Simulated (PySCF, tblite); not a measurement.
# C₄H₅F₂GeN: geometry, infrared bands and NMR shifts

Aim: predict the infrared bands and NMR shifts of C₄H₅F₂GeN (`N#CC/C=[C](/F)[GeH2][F]`).

Programs: tblite 0.8.0 and PySCF 2.14.0, with density-fitted response routines of our own. Each step states its level of theory. These are calculated values for one molecule in the gas phase, unless marked as measured. Atoms are numbered from 0 throughout.

**1. The molecule as given**

13 atoms, charge 0, multiplicity 1; geometry from: force field or distance geometry start.

Bonds of the start (Å): N0–C1 1.15, C1–C2 1.47, C2–C3 1.51, C3–C4 1.33, C4–F5 1.37, C4–Ge6 1.90, Ge6–F7 1.77, C2–H8 1.12, C2–H9 1.07, C3–H10 1.09, Ge6–H11 1.54, Ge6–H12 1.57.

**2. Optimising the geometry with GFN2-xTB**

What the job is given:

```
{"job": {"kind": "relax", "xc": "GFN2-xTB", "basis": "xTB"}, "charge": 0, "multiplicity": 1}
N     -3.065100    -0.936600     1.211900
C     -2.261500    -0.703800     0.426100
C     -1.188700    -0.419200    -0.540100
C     -0.645000     0.934200    -0.163300
C      0.632400     1.052100     0.174000
F      1.085200     2.297300     0.511000
Ge     1.895900    -0.371100     0.179100
F      2.805500    -0.262600    -1.332900
H     -1.628800    -0.351400    -1.569300
H     -0.413500    -1.160600    -0.571600
H     -1.325000     1.791700    -0.146000
H      1.282800    -1.772300     0.381600
H      2.821500    -0.097100     1.421800
```

The run is started by

```
$ OMP_NUM_THREADS=1 python probes_run.py task.json out
```

The driver reads the jobs from task.json and runs them one after another.

**Question.** This job is followed by: GFN2-xTB harmonic vibrations, gas phase; GIAO PBE0/pcSseg-1 NMR shielding, non-relativistic, gas phase. What will the session give for the following? strongest single infrared mode (GFN2-xTB); zero-point energy (GFN2-xTB); 13C shifts against TMS (PBE0/pcSseg-1); 1H shifts against TMS (PBE0/pcSseg-1, means over atoms taken as alike); 15N shifts against NH3 (PBE0/pcSseg-1); 19F shifts against CFCl3 (PBE0/pcSseg-1); 73Ge shifts against GeMe4 (PBE0/pcSseg-1).

**Answer**, as computed:

| quantity | value |
| --- | --- |
| strongest single infrared mode (GFN2-xTB) | 2030 cm⁻¹, 399 km/mol |
| zero-point energy (GFN2-xTB) | 47.3 kcal/mol |
| 13C shifts against TMS (PBE0/pcSseg-1) | 177.0, 124.2, 120.6, 16.3 ppm |
| 1H shifts against TMS (PBE0/pcSseg-1, means over atoms taken as alike) | 6.44, 5.80, 3.21 ppm |
| 15N shifts against NH3 (PBE0/pcSseg-1) | 302.2 ppm |
| 19F shifts against CFCl3 (PBE0/pcSseg-1) | -95.1, -246.7 ppm |
| 73Ge shifts against GeMe4 (PBE0/pcSseg-1) | -8 ppm |

**Reading.** Over 80 steps the energy fell by 0.440 eV; of the close pairs, Ge6–H12 changed most, 1.574 to 1.496 Å. No mode is imaginary among the 33: a minimum at this level. The strongest single mode, at 2030 cm⁻¹, moves mainly H12. GFN2-xTB is a fitted tight-binding method: band positions and strengths are rough. Its intensities can rank the bands wrongly. The most deshielded hydrogen is H10 (hydrogen on an alkene CH), at 6.44 ppm: olefinic region. At PBE0/pcSseg-1: The widest tensor belongs to N0: span 504 ppm, with a paramagnetic part of -374 ppm. Spin-orbit coupling is left out, which matters for shieldings and couplings at and beside the heavy atoms.

Wall time with 13 atoms in the input: PBE0/pcSseg-1 NMR shielding in PySCF, 54 s, on one thread of Arm Neoverse N1. The hosts were shared with other jobs, which can slow a run.
